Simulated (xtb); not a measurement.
# Si2H6SeS (SMILES [SiH3][Se][SiH2]S) at GFN0-xTB

What is the electronic atomisation energy of Si2H6SeS at GFN0-xTB? 

Program for the calculation: xtb 6.7.1.

13 further runs of the same task are left out: 13 set aside as unsound or not needed.

**1. The molecule**

Si2H6SeS has 10 atoms, charge 0, and is taken as a singlet. As SMILES, `[SiH3][Se][SiH2]S`. The shape comes from GFN2-xTB, which is rough for such elements, and wasn't checked as a minimum. This is one conformer, not always the lowest.

Bond lengths: Si1–Se2 2.304 Å, Se2–Si3 2.266 Å, Si3–S4 2.156 Å, Si1–H5 1.454 Å, Si1–H6 1.456 Å, Si1–H7 1.459 Å, Si3–H8 1.455 Å, Si3–H9 1.459 Å, S4–H10 1.323 Å. Some angles: Si1–Se2–Si3 104.0°, Se2–Si3–S4 110.4°, Se2–Si1–H5 102.4°, Se2–Si1–H6 107.9°, Se2–Si1–H7 107.1°, Se2–Si3–H8 107.0°, Se2–Si3–H9 110.7°, S4–Si3–H8 108.6°, S4–Si3–H9 106.9°, Si3–S4–H10 95.6°.

**2. Energy and gradient at GFN0-xTB**

The input, xcontrol:

```
$chrg 0
$spin 0
$end
```

The input, input.xyz:

```xyz
10

Si     0.697920     1.960390     0.068410
Se    -0.707990     0.729340     1.415920
Si    -0.935960    -1.239840     0.317670
S      0.874830    -1.718520    -0.750220
H      0.820850     3.209310     0.803170
H      1.951640     1.230630    -0.053350
H      0.029470     2.119630    -1.219110
H     -1.164810    -2.263930     1.325610
H     -2.004070    -1.157950    -0.672540
H      0.438110    -2.869060    -1.235560
```

Started as:

```sh
xtb input.xyz --gfn 0 --grad --input xcontrol > out.txt 2> xtb.err
```

The log of the run:

```text
* xtb version 6.7.1
[...]
          :  # basis functions                  52          :
[...]
          :  # electrons                        26          :
[...]
 Zeroth order Hamiltonian       ...        0 min,  0.001 sec ( 12.607%)
[...]
         ::                     SUMMARY                     ::
         :::::::::::::::::::::::::::::::::::::::::::::::::::::
         :: total energy             -13.598569078719 Eh    ::
         :: gradient norm              0.036437048534 Eh/a0 ::
         :: HOMO-LUMO gap              4.160805270305 eV    ::
         ::.................................................::
         :: H0 energy                -13.603160472666 Eh    ::
         :: repulsion energy           0.095942023463 Eh    ::
         :: electrostat energy        -0.088172329089 Eh    ::
         :: -> Gsolv                   0.000000000000 Eh    ::
         ::    -> Gsasa                0.000000000000 Eh    ::
         ::    -> Gshift               0.000000000000 Eh    ::
         :: dispersion energy         -0.003178300427 Eh    ::
         :: short-range corr.          0.000000000000 Eh    ::
         :: add. restraining           0.000000000000 Eh    ::
         :: total charge               0.000000000000 e     ::
         :::::::::::::::::::::::::::::::::::::::::::::::::::::
[...]
        13        2.0000           -0.4121057             -11.2140 (HOMO)
        14                         -0.2591989              -7.0532 (LUMO)
[...]
          | TOTAL ENERGY              -13.598569078719 Eh   |
          | GRADIENT NORM               0.036437048534 Eh/α |
          | HOMO-LUMO GAP               4.160805270305 eV   |
           -------------------------------------------------
[...]
```

Standard error:

```text
normal termination of xtb
```

Wall time 0.03 s (1 thread of Arm Neoverse N1, shared host).

**3. The H atom: the energy at GFN0-xTB**

The input, start.xyz:

```xyz
1

H      0.00000     0.00000     0.00000
```

Run the same way, it converges to -0.43814 Eh (log not shown).

**4. The S atom: a single-point energy at GFN0-xTB**

The input, coord:

```
$coord angs
     0.0000000     0.0000000     0.0000000  S
$end
```

Started as:

```sh
xtb --gfn 0 --uhf 2 --scc -- coord > xtb.out 2> xtb.err
```

The log of the run:

```text
* xtb version 6.7.1
[...]
          :  # basis functions                  10          :
[...]
          :  # electrons                         6          :
[...]
 Zeroth order Hamiltonian       ...        0 min,  0.000 sec ( 28.271%)
[...]
         ::                     SUMMARY                     ::
         :::::::::::::::::::::::::::::::::::::::::::::::::::::
         :: total energy              -3.127794351053 Eh    ::
         :: gradient norm              0.000000000000 Eh/a0 ::
         :: HOMO-LUMO gap             10.350830400000 eV    ::
         ::.................................................::
         :: H0 energy                 -3.127794351053 Eh    ::
         :: repulsion energy           0.000000000000 Eh    ::
         :: electrostat energy         0.000000000000 Eh    ::
         :: -> Gsolv                   0.000000000000 Eh    ::
         ::    -> Gsasa                0.000000000000 Eh    ::
         ::    -> Gshift               0.000000000000 Eh    ::
         :: dispersion energy          0.000000000000 Eh    ::
         :: short-range corr.          0.000000000000 Eh    ::
         :: add. restraining           0.000000000000 Eh    ::
         :: total charge               0.000000000000 e     ::
         :::::::::::::::::::::::::::::::::::::::::::::::::::::
[...]
         4        1.3333           -0.4110956             -11.1865 (HOMO)
         5                         -0.0307096              -0.8357 (LUMO)
[...]
          | TOTAL ENERGY               -3.127794351053 Eh   |
          | GRADIENT NORM               0.000000000000 Eh/α |
          | HOMO-LUMO GAP              10.350830400000 eV   |
           -------------------------------------------------
[...]
```

Standard error:

```text
normal termination of xtb
```

Wall time 0.022 s (1 thread of Arm Neoverse N1, shared host).

**5. The Se atom: a single-point energy at GFN0-xTB**

The input, coord:

```
$coord
      0.000000000000      0.000000000000      0.000000000000  se
$end
```

Run the same way, it converges to -3.19044 Eh (log not shown).

**6. The Si atom: a single-point energy at GFN0-xTB**

The input, coord:

```
$coord angs
     0.0000000     0.0000000     0.0000000  Si
$end
```

Run the same way, it converges to -1.64860 Eh (log not shown).

**7. Summary of results**

Level: GFN0-xTB.

| quantity | value |
| --- | --- |
| molecule: total energy | -13.59857 Eh |
| molecule: dipole moment | 2.64 D |
| molecule: HOMO energy | -11.21 eV |
| molecule: LUMO energy | -7.05 eV |
| molecule: HOMO–LUMO gap | 4.16 eV |
| molecule: dispersion energy | -8.34 kJ/mol |
| molecule: largest force on an atom | 1.413 eV/Å |
| molecule: mean polarisability (D4 model) | 111.1 bohr³ |
| H atom: total energy | -0.43814 Eh |
| H atom: dipole moment | 0.00 D |
| H atom: HOMO energy (partly filled) | -11.92 eV |
| H atom: mean polarisability (D4 model) | 5.0 bohr³ |
| S atom: total energy | -3.12779 Eh |
| S atom: dipole moment | 0.00 D |
| S atom: HOMO energy (partly filled) | -11.19 eV |
| S atom: LUMO energy | -0.84 eV |
| S atom: mean polarisability (D4 model) | 19.6 bohr³ |
| Se atom: total energy | -3.19044 Eh |
| Se atom: dipole moment | 0.00 D |
| Se atom: HOMO energy (partly filled) | -11.35 eV |
| Se atom: LUMO energy | -0.09 eV |
| Se atom: mean polarisability (D4 model) | 25.7 bohr³ |
| Si atom: total energy | -1.64860 Eh |
| Si atom: dipole moment | 0.00 D |
| Si atom: HOMO energy (partly filled) | -8.28 eV |
| Si atom: LUMO energy | -8.28 eV |
| electronic atomisation energy | 36.853 eV |

**Reading.** The method runs without spin polarisation, so open shells lack the exchange term that lowers high spin: such energies come out too high. The largest force (molecule) is 1.41 eV/Å: the shape isn't a stationary point for this species at this level. Taking the molecule apart into free atoms costs 36.85 eV (850 kcal/mol), before zero-point energy and without spin-orbit coupling. Tight-binding and semi-empirical models aren't fitted to free atoms, so this value can be far from the true one.
